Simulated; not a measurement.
# NaSc3: a trial structure relaxed, part 2 of 2

Where does NaSc3 go from the start given, TiAl3 (D0_22) type (I4/mmm, No. 139)?

DFT PBE, scalar-relativistic, plane waves, PAW. The steps go on from the part before.

**4. The relaxation**

The input, input.yaml:

```yaml
crystal:
  lattice:
    - [-2.2538257203, 2.2538257203, 5.0812470878]
    - [2.2538257203, -2.2538257203, 5.0812470878]
    - [2.2538257203, 2.2538257203, -5.0812470878]
  atoms:
    - { symbol: Na, position: [0.0, 0.0, 0.0] }
    - { symbol: Sc, position: [0.5, 0.5, 0.0] }
    - { symbol: Sc, position: [0.25, 0.75, 0.5] }
    - { symbol: Sc, position: [0.75, 0.25, 0.5] }
basis:
  ecutwfc: 420
kpoints:
  mp_grid: { grid: [14, 14, 14] }
hamiltonian:
  xc: pbe
scf:
  occupations: { method: gaussian, width: 0.1 }
output:
  forces: true
  stress: true
  eigenvalues: true
relax:
  adjacent_minimum: "off"
  f_tol: 0.01
  max_steps: 80
  cell: { stress_tol: 0.05 }
```

The run is started by

```console
$ dft run input.yaml --threads 1 --pin off --max-ram 2560MiB --backend cpu --events-out ev --progress --plain --runs-dir out
```

The log of the run:

```text
Warning: RAYON_NUM_THREADS=1 ignored (pool sized by the plan → 1); use --threads N
Engine: dft, x86_64-unknown-linux-gnu
Pseudopotentials: kind: paw
Pseudopotential: Na, paw, valence charge 9, recommended cutoff 420 eV (normal), Na.paw
Pseudopotential: Sc, paw, valence charge 11, recommended cutoff 420 eV (normal), Sc.paw
Functional definition: PBE
  parameter kappa = 0.804
  parameter beta = 0.06672455060314922
  exchange = pbe_x(kappa = kappa, mu = beta*pi^2/3)
  correlation = pbe_c(beta = beta)
Crystal: 4 atoms, lattice volume = 103.245 Å³
Basis set: ecut = 420 eV, 1993 PW (Γ), exchange–correlation on 90×90×90 points (8 copies of the dense FFT grid, shifted against one another)
Bands: 26, of which v1, the nominal top of the filled ones, is band 21 counted from 1 (20 counted from 0)
Symmetry: 16 space group operations
Space group: I4/mmm (ITA 139), of the structure as read, at distance tolerance 4.7e-5 Å
k-points: 244 of 2744
Non-local potential: Na, projectors of the file, l = 0: 3, l = 1: 2, l = 2: 1
Non-local potential: Sc, projectors of the file, l = 0: 3, l = 1: 2, l = 2: 3, l = 3: 1
PAW form: soft (Blöchl's): semilocal exchange-correlation on the pseudo side does not see the compensation charge
PAW one-centre angular grid: Na, 110 points (default); XC on 64 Gauss nodes
PAW one-centre angular grid: Sc, 590 points (default); XC on 64 Gauss nodes
Initial density: superposition of atomic densities (neutral atoms: chi_scale 0, normalization atom), corrected by the library's trained network
Initial wavefunctions: pseudopotential atomic-orbital guess
Functional: x = pbe(κ = 0.804, μ = 0.2195149727645171), c = pbe(β = 0.06672455060314922)
SCF iter   1: F=—  HF=-7892.296476 eV  |F-HF|=—  |Δ(HF+E_count)|=         —  Δρ=5.62e-3  dr2=5.62e-2  ethr=1.77e-3  ⟨swp⟩=4.0  Hψ=22951  notcnv=0
preconditioner: auto → Kerker (q_TF=auto, 2.348 Å⁻¹)  [metal: Δε(μ)=0.003 eV  Ē_g=1.942 eV  σ=0.100 eV  W_gap=0.02  n_scr=30 (ndim 8)  ℏωp=11.6 eV  f_vac=0.000  D(μ)=7.89/eV (n_scr^D=94)]
SCF iter   2: F=—  HF=-7892.289772 eV  |F-HF|=—  |Δ(HF+E_count)|=   6.70e-3  Δρ=2.91e-3  dr2=1.74e-2  ethr=1.34e-4  ⟨swp⟩=1.0  Hψ=8303  notcnv=0
SCF iter   3: F=—  HF=-7892.286345 eV  |F-HF|=—  |Δ(HF+E_count)|=   3.43e-3  Δρ=8.58e-4  dr2=2.15e-3  ethr=4.15e-5  ⟨swp⟩=2.0  Hψ=7388  notcnv=0
SCF iter   4: F=—  HF=-7892.285712 eV  |F-HF|=—  |Δ(HF+E_count)|=   6.33e-4  Δρ=2.29e-4  dr2=1.04e-4  ethr=5.11e-6  ⟨swp⟩=2.0  Hψ=7544  notcnv=0
SCF iter   5: F=—  HF=-7892.285680 eV  |F-HF|=—  |Δ(HF+E_count)|=   3.19e-5  Δρ=8.96e-5  dr2=1.42e-5  ethr=2.48e-7  ⟨swp⟩=2.0  Hψ=7199  notcnv=0
SCF iter   6: F=—  HF=-7892.285774 eV  |F-HF|=—  |Δ(HF+E_count)|=   9.40e-5  Δρ=3.86e-5  dr2=8.53e-7  ethr=3.39e-8  ⟨swp⟩=2.0  Hψ=11359  notcnv=0
SCF iter   7: F=-7892.285774 eV  HF=-7892.285774 eV  |F-HF|=1.54e-8  |Δ(HF+E_count)|=   4.19e-7  Δρ=7.79e-6  dr2=6.06e-8  ethr=2.38e-10  ⟨swp⟩=5.2  Hψ=26808  notcnv=0
SCF 1 converged in 7 iterations: F = -7892.285774 eV  dr2 = 6.06e-8
relax step   1: F+E_penalty+E_count = -7892.28577360 eV  Δ(F+E_penalty+E_count) = +0.000e0 eV  max|allowed force component| = 1.084e-18 eV/Å  Δτ_max = 0.0000 Å  P = +0.275 GPa  Ω = 103.245 Å³  (7 SCF iters, dr2 threshold 1.00e-7 eV, accepted)
Crystal: 4 atoms, lattice volume = 103.973 Å³
Basis set: ecut = 420 eV, 2009 PW (Γ), exchange–correlation on 90×90×90 points (8 copies of the dense FFT grid, shifted against one another)
Initial density: handed on by an earlier stage of this run
Initial wavefunctions: those handed on with the density
iter 1 solved again at ethr=1.90e-7 eV; its pass at ethr=3.10e-3 eV (dr2=7.96e-5 eV) is discarded
SCF iter   1: F=—  HF=-7892.286615 eV  |F-HF|=—  |Δ(HF+E_count)|=         —  Δρ=1.81e-4  dr2=7.01e-5  ethr=1.90e-7  ⟨swp⟩=2.1  Hψ=36217  notcnv=0
preconditioner: auto → Kerker (q_TF=auto, 2.346 Å⁻¹)  [metal: Δε(μ)=0.002 eV  Ē_g=1.948 eV  σ=0.100 eV  W_gap=0.01  n_scr=30 (ndim 8)  ℏωp=11.5 eV  f_vac=0.000  D(μ)=8.64/eV (n_scr^D=102)]
SCF iter   2: F=—  HF=-7892.286611 eV  |F-HF|=—  |Δ(HF+E_count)|=   4.28e-6  Δρ=1.19e-4  dr2=2.80e-5  ethr=1.67e-7  ⟨swp⟩=1.0  Hψ=6344  notcnv=0
SCF iter   3: F=—  HF=-7892.286608 eV  |F-HF|=—  |Δ(HF+E_count)|=   2.65e-6  Δρ=2.82e-5  dr2=1.71e-6  ethr=6.67e-8  ⟨swp⟩=2.0  Hψ=7429  notcnv=0
iter 4 did not close the SCF: its close was put off for the readings that it lacked (scf_convergence_deferred on its scf_iter line)
SCF iter   4: F=-7892.286608 eV  HF=-7892.286608 eV  |F-HF|=8.02e-8  |Δ(HF+E_count)|=   3.02e-7  Δρ=1.03e-5  dr2=1.74e-7  ethr=4.07e-9  ⟨swp⟩=2.0  Hψ=7563  notcnv=0
iter 5 did not close the SCF: its close was put off for the readings that it lacked (scf_convergence_deferred on its scf_iter line)
SCF iter   5: F=-7892.286608 eV  HF=-7892.286608 eV  |F-HF|=1.08e-8  |Δ(HF+E_count)|=   4.42e-8  Δρ=3.46e-6  dr2=1.90e-8  ethr=4.14e-10  ⟨swp⟩=2.0  Hψ=7399  notcnv=0
SCF iter   6: F=-7892.286608 eV  HF=-7892.286608 eV  |F-HF|=1.32e-9  |Δ(HF+E_count)|=   5.07e-9  Δρ=1.59e-6  dr2=1.36e-9  ethr=4.53e-11  ⟨swp⟩=1.4  Hψ=18748  notcnv=0
SCF 2 converged in 6 iterations: F = -7892.286608 eV  dr2 = 1.36e-9
relax step   2: F+E_penalty+E_count = -7892.28660808 eV  Δ(F+E_penalty+E_count) = -8.345e-4 eV  max|allowed force component| = 1.084e-18 eV/Å  Δτ_max = 0.0000 Å  P = +0.021 GPa  Ω = 103.973 Å³  energy of the carried Pulay correction = -8.393e-5 eV  (6 SCF iters, dr2 threshold 2.96e-7 eV, accepted)
Crystal: 4 atoms, lattice volume = 104.128 Å³
Basis set: ecut = 420 eV, 2033 PW (Γ), exchange–correlation on 90×90×90 points (8 copies of the dense FFT grid, shifted against one another)
iter 1 solved again at ethr=6.42e-8 eV; its pass at ethr=3.10e-3 eV (dr2=2.70e-5 eV) is discarded
SCF iter   1: F=—  HF=-7892.286679 eV  |F-HF|=—  |Δ(HF+E_count)|=         —  Δρ=1.34e-4  dr2=1.79e-5  ethr=6.42e-8  ⟨swp⟩=2.3  Hψ=36117  notcnv=0
preconditioner: auto → Kerker (q_TF=auto, 2.345 Å⁻¹)  [metal: Δε(μ)=0.000 eV  Ē_g=1.947 eV  σ=0.100 eV  W_gap=0.00  n_scr=30 (ndim 8)  ℏωp=11.5 eV  f_vac=0.000  D(μ)=8.82/eV (n_scr^D=102)]
SCF iter   2: F=—  HF=-7892.286778 eV  |F-HF|=—  |Δ(HF+E_count)|=   9.92e-5  Δρ=8.78e-5  dr2=7.86e-6  ethr=4.27e-8  ⟨swp⟩=1.0  Hψ=6344  notcnv=0
SCF iter   3: F=—  HF=-7892.286779 eV  |F-HF|=—  |Δ(HF+E_count)|=   1.13e-6  Δρ=1.40e-5  dr2=2.63e-7  ethr=1.87e-8  ⟨swp⟩=2.0  Hψ=7346  notcnv=0
SCF iter   4: F=—  HF=-7892.286779 eV  |F-HF|=—  |Δ(HF+E_count)|=   1.07e-8  Δρ=5.14e-6  dr2=2.70e-8  ethr=6.25e-10  ⟨swp⟩=2.3  Hψ=8612  notcnv=0
iter 5 did not close the SCF: its close was put off for the readings that it lacked (scf_convergence_deferred on its scf_iter line)
SCF iter   5: F=-7892.286779 eV  HF=-7892.286779 eV  |F-HF|=1.27e-9  |Δ(HF+E_count)|=  1.80e-10  Δρ=1.47e-6  dr2=2.64e-9  ethr=6.43e-11  ⟨swp⟩=2.1  Hψ=11072  notcnv=0
SCF iter   6: F=-7892.286779 eV  HF=-7892.286779 eV  |F-HF|=1.78e-10  |Δ(HF+E_count)|=  4.47e-10  Δρ=5.96e-7  dr2=3.05e-10  ethr=6.28e-12  ⟨swp⟩=2.1  Hψ=18826  notcnv=0
SCF 3 converged in 6 iterations: F = -7892.286779 eV  dr2 = 3.05e-10
relax step   3: F+E_penalty+E_count = -7892.28677907 eV  Δ(F+E_penalty+E_count) = -1.710e-4 eV  max|allowed force component| = 1.084e-18 eV/Å  Δτ_max = 0.0000 Å  P = -0.023 GPa  Ω = 104.128 Å³  energy of the carried Pulay correction = -1.025e-4 eV  (6 SCF iters, dr2 threshold 1.92e-8 eV, accepted)
Crystal: 4 atoms, lattice volume = 104.131 Å³
iter 1 solved again at ethr=3.72e-8 eV; its pass at ethr=3.10e-3 eV (dr2=1.56e-5 eV) is discarded
SCF iter   1: F=—  HF=-7892.286738 eV  |F-HF|=—  |Δ(HF+E_count)|=         —  Δρ=1.07e-4  dr2=9.10e-6  ethr=3.72e-8  ⟨swp⟩=2.3  Hψ=36161  notcnv=0
preconditioner: auto → Kerker (q_TF=auto, 2.345 Å⁻¹)  [metal: Δε(μ)=0.000 eV  Ē_g=1.946 eV  σ=0.100 eV  W_gap=0.00  n_scr=30 (ndim 8)  ℏωp=11.5 eV  f_vac=0.000  D(μ)=8.96/eV (n_scr^D=106)]
SCF iter   2: F=—  HF=-7892.286837 eV  |F-HF|=—  |Δ(HF+E_count)|=   9.88e-5  Δρ=6.91e-5  dr2=4.18e-6  ethr=2.17e-8  ⟨swp⟩=1.0  Hψ=6344  notcnv=0
SCF iter   3: F=—  HF=-7892.286838 eV  |F-HF|=—  |Δ(HF+E_count)|=   8.68e-7  Δρ=9.37e-6  dr2=8.70e-8  ethr=9.94e-9  ⟨swp⟩=1.9  Hψ=6769  notcnv=0
iter 4 did not close the SCF: its close was put off for the readings that it lacked (scf_convergence_deferred on its scf_iter line)
SCF iter   4: F=-7892.286838 eV  HF=-7892.286838 eV  |F-HF|=3.21e-9  |Δ(HF+E_count)|=   1.04e-8  Δρ=3.13e-6  dr2=1.08e-8  ethr=2.07e-10  ⟨swp⟩=2.0  Hψ=7019  notcnv=0
iter 5 did not close the SCF: its close was put off for the readings that it lacked (scf_convergence_deferred on its scf_iter line)
SCF iter   5: F=-7892.286838 eV  HF=-7892.286838 eV  |F-HF|=1.66e-10  |Δ(HF+E_count)|=  3.99e-10  Δρ=8.38e-7  dr2=7.80e-10  ethr=2.57e-11  ⟨swp⟩=2.2  Hψ=10597  notcnv=0
SCF iter   6: F=-7892.286838 eV  HF=-7892.286838 eV  |F-HF|=1.82e-11  |Δ(HF+E_count)|=  5.46e-11  Δρ=2.16e-7  dr2=6.00e-11  ethr=1.86e-12  ⟨swp⟩=1.9  Hψ=16373  notcnv=0
SCF 4 converged in 6 iterations: F = -7892.286838 eV  dr2 = 6.00e-11
relax step   4: F+E_penalty+E_count = -7892.28683809 eV  Δ(F+E_penalty+E_count) = -5.901e-5 eV  max|allowed force component| = 1.301e-18 eV/Å  Δτ_max = 0.0000 Å  P = -0.013 GPa  Ω = 104.131 Å³  energy of the carried Pulay correction = -1.035e-4 eV  (6 SCF iters, dr2 threshold 1.49e-8 eV, accepted)
Initial wavefunctions: pseudopotential atomic-orbital guess (no wavefunctions were taken with the density)
iter 1 solved again at ethr=4.29e-8 eV; its pass at ethr=3.10e-3 eV (dr2=1.80e-5 eV) is discarded
SCF iter   1: F=—  HF=-7892.286765 eV  |F-HF|=—  |Δ(HF+E_count)|=         —  Δρ=1.19e-4  dr2=3.26e-7  ethr=4.29e-8  ⟨swp⟩=3.3  Hψ=42543  notcnv=0
preconditioner: auto → Kerker (q_TF=auto, 2.345 Å⁻¹)  [metal: Δε(μ)=0.000 eV  Ē_g=1.946 eV  σ=0.100 eV  W_gap=0.00  n_scr=30 (ndim 8)  ℏωp=11.5 eV  f_vac=0.000  D(μ)=8.95/eV (n_scr^D=106)]
SCF iter   2: F=—  HF=-7892.286921 eV  |F-HF|=—  |Δ(HF+E_count)|=   1.56e-4  Δρ=6.03e-5  dr2=8.33e-8  ethr=7.75e-10  ⟨swp⟩=2.0  Hψ=7092  notcnv=0
SCF iter   3: F=—  HF=-7892.286940 eV  |F-HF|=—  |Δ(HF+E_count)|=   1.93e-5  Δρ=5.48e-7  dr2=3.06e-10  ethr=1.98e-10  ⟨swp⟩=2.0  Hψ=8320  notcnv=0
SCF iter   4: F=—  HF=-7892.286940 eV  |F-HF|=—  |Δ(HF+E_count)|=  3.56e-10  Δρ=2.18e-7  dr2=8.73e-11  ethr=1.00e-12  ⟨swp⟩=2.1  Hψ=7859  notcnv=0
iter 5 did not close the SCF: its close was put off for the readings that it lacked (scf_convergence_deferred on its scf_iter line)
SCF iter   5: F=-7892.286940 eV  HF=-7892.286940 eV  |F-HF|=9.09e-12  |Δ(HF+E_count)|=  1.36e-11  Δρ=7.86e-8  dr2=1.39e-11  ethr=1.00e-12  ⟨swp⟩=1.0  Hψ=6344  notcnv=0
iter 6 did not close the SCF: its close was put off for the readings that it lacked (scf_convergence_deferred on its scf_iter line)
SCF iter   6: F=-7892.286940 eV  HF=-7892.286940 eV  |F-HF|=9.09e-13  |Δ(HF+E_count)|=  3.64e-12  Δρ=2.85e-8  dr2=1.07e-12  ethr=1.00e-12  ⟨swp⟩=1.0  Hψ=6344  notcnv=0
iter 7 did not close the SCF: its close was put off for the readings that it lacked (scf_convergence_deferred on its scf_iter line)
SCF iter   7: F=-7892.286940 eV  HF=-7892.286940 eV  |F-HF|=9.09e-13  |Δ(HF+E_count)|=  9.09e-13  Δρ=1.26e-8  dr2=1.34e-13  ethr=1.00e-12  ⟨swp⟩=1.0  Hψ=6344  notcnv=0
iter 8 did not close the SCF: its close was put off for the readings that it lacked (scf_convergence_deferred on its scf_iter line)
SCF iter   8: F=-7892.286940 eV  HF=-7892.286940 eV  |F-HF|=0.00e0  |Δ(HF+E_count)|=  9.09e-13  Δρ=4.62e-9  dr2=1.87e-14  ethr=1.00e-12  ⟨swp⟩=1.0  Hψ=6344  notcnv=0
SCF iter   9: F=-7892.286940 eV  HF=-7892.286940 eV  |F-HF|=9.09e-13  |Δ(HF+E_count)|=  1.82e-12  Δρ=9.11e-10  dr2=1.38e-15  ethr=1.00e-12  ⟨swp⟩=1.0  Hψ=13664  notcnv=0
SCF 5 converged in 9 iterations: F = -7892.286940 eV  dr2 = 1.38e-15
relax step   5: F+E_penalty+E_count = -7892.28694010 eV  Δ(F+E_penalty+E_count) = -1.020e-4 eV  max|allowed force component| = 3.253e-19 eV/Å  Δτ_max = 0.0000 Å  P = -0.014 GPa  Ω = 104.131 Å³  stress off target by 2.05e-2 GPa  SCF on the basis re-selected at this cell (its energy is not comparable with the rows above)  (9 SCF iters)
basis re-selected at this cell: Δ(F+E_penalty+E_count) = -1.020e-4 eV, ΔP = -0.000 GPa vs the last step (what re-selecting the basis moved, of the pressure what is left beyond the Pulay correction that the steps carried, after the strain that the cell walked since its last selection, with what the two solves' SCF thresholds leave and, on support functions, any second-order correction that the steps lacked; it is no measure of the basis error at this ecutwfc). This SCF's stress stands 2.05e-2 GPa from its target on what of the cell is left free (relax.cell.stress_tol is 5.00e-2 GPa) and its largest allowed force component is 3.25e-19 eV/Å (relax.f_tol is 1.00e-2 eV/Å): within both
SCF converged after 9 iterations
Free energy (F): -7892.286940 eV
Harris-Foulkes:  -7892.286940 eV  (|F-HF|=9.09e-13)
Internal energy: -7892.242167 eV  (E = F + TS)
E sigma→0 (E₀):  -7892.264553 eV
Entropy (-TS):   -0.044773 eV (-11.193 meV/atom)
Fermi energy:    7.366517 eV
--- Per-component energies (eV) ---
  E_band       = -758.684533
  E_kinetic    = 898.655832
  E_local      = -3947.748796  (includes V_loc(G=0)·N_el)
  E_nonlocal   = 366.597272
  E_hartree    = 1372.790596
  E_xc         = -349.278666
  E_vxc        = -433.921330  (∫ρ·V_xc dr)
  E_paw        = -3129.618307  (= ΣΔE_a)
  E_vpaw       = -387.848682  (= ΣTr[D̂ρ^β])
  E_aug_tail   = -0.000018  (compensation charges beyond the density's cutoff)
  E_ewald      = -3103.640079
  E_smearing   = -0.044773  (= −TS)
  E_closure    = -0.000000  (closes the sum)
  Σ components = -7892.286940   (vs F -7892.286940, Δ=0.00e0)
--- Forces (eV/Å), atoms counted from 1 ---
  atom   1  Na    -0.00000000     0.00000000     0.00000000
  atom   2  Sc     0.00000000     0.00000000     0.00000000
  atom   3  Sc     0.00000000     0.00000000     0.00000000
  atom   4  Sc    -0.00000000     0.00000000     0.00000000
  max |Σ_I F_I| component: 4.34e-19 eV/Å
--- Stress (GPa, compression-positive) ---
       -0.010295      -0.000000      -0.000000
       -0.000000      -0.010295      -0.000000
       -0.000000      -0.000000      -0.020504
  P = ⅓ Tr σ = -0.0137 GPa (-0.137 kbar)
--- Band table (eV; the first three rows and the last of 244) ---
  k-point 0: bands = ["-44.2560", "-42.5339", "-42.4206", "-42.3750", "-21.1970", "-21.1970", "-21.1365", "-21.1365", "-21.1365", "-20.9801", "-20.9380", "-20.9206", "-20.9206", "-16.2024", "-16.2024", "-16.1820", "2.5356", "6.2465", "6.5417", "7.2569", "7.6076", "7.6714", "7.6714", "8.1713", "8.1713", "8.3364"]
  k-point 1: bands = ["-44.2560", "-42.5337", "-42.4195", "-42.3762", "-21.1984", "-21.1971", "-21.1484", "-21.1251", "-21.1237", "-20.9802", "-20.9391", "-20.9329", "-20.9197", "-16.2028", "-16.2025", "-16.1820", "2.6214", "6.3105", "6.5806", "7.2802", "7.5014", "7.5660", "7.8425", "8.0530", "8.1031", "8.3235"]
  k-point 2: bands = ["-44.2559", "-42.5333", "-42.4165", "-42.3795", "-21.2023", "-21.1975", "-21.1604", "-21.1088", "-21.0931", "-20.9802", "-20.9674", "-20.9425", "-20.9171", "-16.2039", "-16.2027", "-16.1820", "2.8748", "6.4902", "6.6930", "7.2290", "7.4153", "7.4361", "7.7414", "7.9493", "8.0952", "8.2773"]
  k-point 243: bands = ["-44.2559", "-42.5315", "-42.4230", "-42.3751", "-21.2210", "-21.2210", "-21.1096", "-21.1096", "-21.0435", "-21.0334", "-20.9789", "-20.9234", "-20.9234", "-16.2022", "-16.2022", "-16.1832", "3.9006", "4.3178", "6.1130", "6.8373", "7.2446", "7.2446", "7.4486", "8.4183", "8.8991", "9.4265"]
--- Relaxed structure (4 steps of the walk, 4 accepted, 1 SCFs on fresh bases) ---
  F+E_penalty+E_count = -7892.28694010 eV   max|allowed force component| = 3.253e-19 eV/Å   (the final SCF, on the basis selected at the relaxed cell)
  cell:  # Å, volume = 104.1310 Å³
    - [-2.267616283332682, 2.267616283332682, 5.062686139431158]
    - [2.267616283332682, -2.267616283332682, 5.062686139431158]
    - [2.267616283332682, 2.267616283332682, -5.062686139431158]
  atoms:
    - { symbol: Na, position: [4.5768400756979745e-38, 1.0268248811997515e-35, 9.721787493138958e-36] }
    - { symbol: Sc, position: [0.5, 0.5, 5.534915907638393e-36] }
    - { symbol: Sc, position: [0.25, 0.75, 0.5] }
    - { symbol: Sc, position: [0.75, 0.25, 0.5] }
```

Run time: 83 s. Hardware: 1 thread of Intel Xeon 6975P-C (Granite Rapids), shared host; peak memory 0.82 GiB.

Relaxation path:

```csv
step,E - E(step 1) (eV/cell),largest force component (eV/Å),pressure (GPa),volume (Å³)
1,0.0000,0.0000,0.28,103.25
2,-0.0008,0.0000,0.02,103.97
3,-0.0010,0.0000,-0.02,104.13
4,-0.0011,0.0000,-0.01,104.13
5,-0.0012,0.0000,-0.01,104.13
```

Step 1 is the start. Step 5 repeats the geometry before it on a plane-wave basis chosen anew for that cell, so its energy need not be comparable with the rows above.

Lengths and angles in the start's conventional setting:

|  | before | after | change |
| --- | --- | --- | --- |
| a (Å) | 4.508 | 4.535 | +0.6 % |
| b (Å) | 4.508 | 4.535 | +0.6 % |
| c (Å) | 10.162 | 10.125 | -0.4 % |
| volume (Å³/atom) | 25.81 | 26.03 | +0.9 % |
| shortest distance (Å) | 3.187 | 3.207 | +0.6 % |
| space group (0.01 Å) | I4/mmm | I4/mmm | same |

Forces and stress were held to the start's 16 operations: a distortion of lower symmetry was not tested.

**5. Changed: xc rpbe, dispersion d3bjatm, occupations.method fermi_dirac, occupations.width 0.005**

The input, input.yaml:

```yaml
crystal:
  lattice:
    - [-2.2676162833, 2.2676162833, 5.0626861394]
    - [2.2676162833, -2.2676162833, 5.0626861394]
    - [2.2676162833, 2.2676162833, -5.0626861394]
  atoms:
    - { symbol: Na, position: [0.0, 0.0, 0.0] }
    - { symbol: Sc, position: [0.5, 0.5, 0.0] }
    - { symbol: Sc, position: [0.25, 0.75, 0.5] }
    - { symbol: Sc, position: [0.75, 0.25, 0.5] }
basis:
  ecutwfc: 420
kpoints:
  mp_grid: { grid: [14, 14, 14] }
hamiltonian:
  xc: rpbe
  dispersion: d3bjatm
scf:
  occupations: { method: fermi_dirac, width: 0.005 }
output:
  forces: true
  eigenvalues: true
  stress: true
```

The run is started by

```console
$ dft run input.yaml --threads 1 --pin off --max-ram 2560MiB --backend cpu --events-out ev --progress --plain --runs-dir out
```

The log of the run (excerpt; [...] marks lines left out):

```text
Warning: RAYON_NUM_THREADS=1 ignored (pool sized by the plan → 1); use --threads N
[...]
[... 3 set-up lines as earlier in the session ...]
Functional definition: RPBE
[...]
Crystal: 4 atoms, lattice volume = 104.131 Å³
Basis set: ecut = 420 eV, 2033 PW (Γ), exchange–correlation on 90×90×90 points (8 copies of the dense FFT grid, shifted against one another)
Bands: 26, of which v1, the nominal top of the filled ones, is band 21 counted from 1 (20 counted from 0)
[... 2 set-up lines as earlier in the session ...]
k-points: 244 of 2744
[...]
SCF iter   1: F=—  HF=-7915.068888 eV  |F-HF|=—  |Δ(HF+E_count)|=         —  Δρ=6.87e-3  dr2=7.18e-2  ethr=1.77e-3  ⟨swp⟩=4.9  Hψ=23839  notcnv=0
[...]
SCF iter   8: F=-7915.057979 eV  HF=-7915.057979 eV  |F-HF|=9.37e-10  |Δ(HF+E_count)|=   5.30e-8  Δρ=2.54e-6  dr2=7.63e-9  ethr=2.38e-10  ⟨swp⟩=5.8  Hψ=19799  notcnv=0
[...]
SCF converged after 8 iterations
Free energy (F): -7915.057979 eV
[...]
E sigma→0 (E₀):  -7915.057691 eV
Entropy (-TS):   -0.000575 eV (-0.144 meV/atom)
Fermi energy:    7.481637 eV
[...]
--- Forces (eV/Å), atoms counted from 1 ---
  atom   1  Na    -0.00000000     0.00000000    -0.00000000
  atom   2  Sc    -0.00000000     0.00000000    -0.00000000
  atom   3  Sc    -0.00000000     0.00000000     0.00000000
  atom   4  Sc     0.00000000     0.00000000     0.00000000
[...]
--- Stress (GPa, compression-positive) ---
      -14.761014      -0.000000       0.000000
       -0.000000     -14.761014       0.000000
        0.000000      -0.000000     -14.985831
  P = ⅓ Tr σ = -14.8360 GPa (-148.360 kbar)
--- Band table (eV; the first three rows and the last of 244) ---
[... band rows left out ...]
[...]
```

It took 16 s on 1 thread of Intel Xeon 6975P-C (Granite Rapids), shared host; peak memory 0.78 GiB.

| run | ending | energy change | pressure (GPa) | gap (eV) | force (eV/Å) | cycles | time |
| --- | --- | --- | --- | --- | --- | --- | --- |
| step 4 | converged | - | 0.0 | 0.00 | 0.00 | - | 83 s |
| variant | converged | not comparable | -14.8 | 0.00 | 0.00 | 8 | 16 s |

A change of functional puts the total energy on another scale; the pressure goes from 0.0 to -14.8 GPa. The dispersion term and smearing changed too.

**6. Results**

This closing draws on all 2 parts. Changes of volume or cell count from the first structure of part 1.

Formation energies count from the elements, computed with the same settings in runs not shown here.

| quantity | value |
| --- | --- |
| cell (conventional) | a = 4.535 Å, b = 4.535 Å, c = 10.125 Å, α = 90.00°, β = 90.00°, γ = 90.00° |
| space group | I4/mmm (No. 139) |
| volume | 26.03 Å³/atom |
| gap on the mesh | none (metal) |
| formation energy from the elements | +0.396 eV/atom |

In words: The space group stayed I4/mmm, and from the first guess the volume went from 19.74 to 26.03 Å³/atom. The formation energy of +0.40 eV/atom is positive, so the elements lie lower than this structure; another structure of the compound can lie lower.
